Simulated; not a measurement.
# ZrCH₃+ (septet): wave-function methods side by side, def2-SVP

The task here is to estimate one member of a computed series from the others.

The runs use an electronic-structure code, Gaussian basis; def2-SVP, core rule «outside noble gas», up to 5 orbitals frozen.

Plan: UHF; CCSD(T) on ROHF; CCSD(T) on UHF; CISD; CCSDT(Q) on ROHF; CCSDT(Q) on UHF; CASSCF and NEVPT2, 10 electrons in 11 orbitals.

12 further runs of the same task are left out: 3 that didn't finish, 9 set aside as unsound or not needed.

## The system

The geometry is a PBE0/def2-TZVP stationary point (not a proven minimum) of the parent state, kept for this charge and spin. No spin-orbit coupling is included. Elements past krypton take def2 core potentials.

5 atoms, charge 1, spin multiplicity 7.

Atoms are counted from 1 here; the program's logs count them from 0.

Bond lengths: Zr1–C2 2.516 Å, C2–H3 1.089 Å, C2–H4 1.089 Å, C2–H5 1.089 Å. Angles: Zr1–C2–H3 96.2°, Zr1–C2–H4 96.2°, Zr1–C2–H5 96.2°, H3–C2–H4 118.8°, H3–C2–H5 118.8°, H4–C2–H5 118.8°.

The first run:

in.yaml

```yaml
crystal:
  periodic: [false, false, false]
  atoms:
    - {symbol: Zr, position_ang: [-0.359400, -0.000644, -0.001303]}
    - {symbol: C, position_ang: [2.157000, 0.003864, 0.007818]}
    - {symbol: H, position_ang: [2.276785, -1.078924, 0.014507]}
    - {symbol: H, position_ang: [2.270499, 0.550991, 0.943015]}
    - {symbol: H, position_ang: [2.277318, 0.540158, -0.932785]}
basis:
  gaussian: {orbitals: def2-SVP}
total_charge: 1
magnetization: {spin_polarized: true, initial_magnetization: 6}
hamiltonian: {xc: hf}
output: {orbitals: {seedname: orbitals}}
```

Launch:

```console
$ dft run in.yaml --threads 1 --pin off --events-out ev --progress --plain --max-ram 2393MiB
```

Among the steps run: UHF; CCSD(T) on ROHF; CCSD(T) on UHF; CISD; CCSDT(Q) on ROHF; CCSDT(Q) on UHF; CASSCF and NEVPT2, 10 electrons in 11 orbitals.

One table of the session follows, with a row left open; its other results are not shown here.

```
         method  from RCCSDT(Q) (meV)
           ROHF               +4505.5
            UHF               +4282.8
           RMP2                     ?
           UMP2                +820.2
          RCCSD                +128.8
          UCCSD                 +29.3
       RCCSD(T)                 +29.3
       UCCSD(T)                 -66.2
         RCCSDT                  +4.7
         UCCSDT                 -90.6
      RCCSDT(Q)                     0
      UCCSDT(Q)                 -95.3
CASSCF frontier               +3122.4
NEVPT2 frontier                +849.2
```

Estimate the missing values for RMP2.

The run gave: from RCCSDT(Q) (meV): +897.2. In the column «from RCCSDT(Q) (meV)» it lies between NEVPT2 frontier (+849.2) and CASSCF frontier (+3122.4).

Among the levels timed on like hardware and quicker than the yardstick, those that no quicker one beats, quickest first: UHF (5.5 s, +4282.8 meV); NEVPT2 frontier (33 s, +849.2 meV); RCCSD(T) (46 s, +29.3 meV).

Not comparable, so not listed: CISD (they don't share determinant, frozen orbitals or solution with the rows shown, or repeat one).

Limits of these values: Warnings: coupled cluster took another determinant than the lowest. Restricted and unrestricted rows rest on different reference determinants; where their highest levels disagree by more than a few hundredths of an eV, they describe different states and don't form one ladder.

Cost: 7 timed runs behind this (inputs of 5 atoms) took 5.5 s to 4.9 min of wall time each (median 46 s), on one thread of Arm Neoverse V2. Among them: CCSD(T)/def2-SVP (2 runs), 46 s each; CCSDT(Q)/def2-SVP (2 runs), 2.8 to 4.9 min each. The times give a sense of scale, and aren't a controlled comparison. The hosts were shared, and the program was a development build.
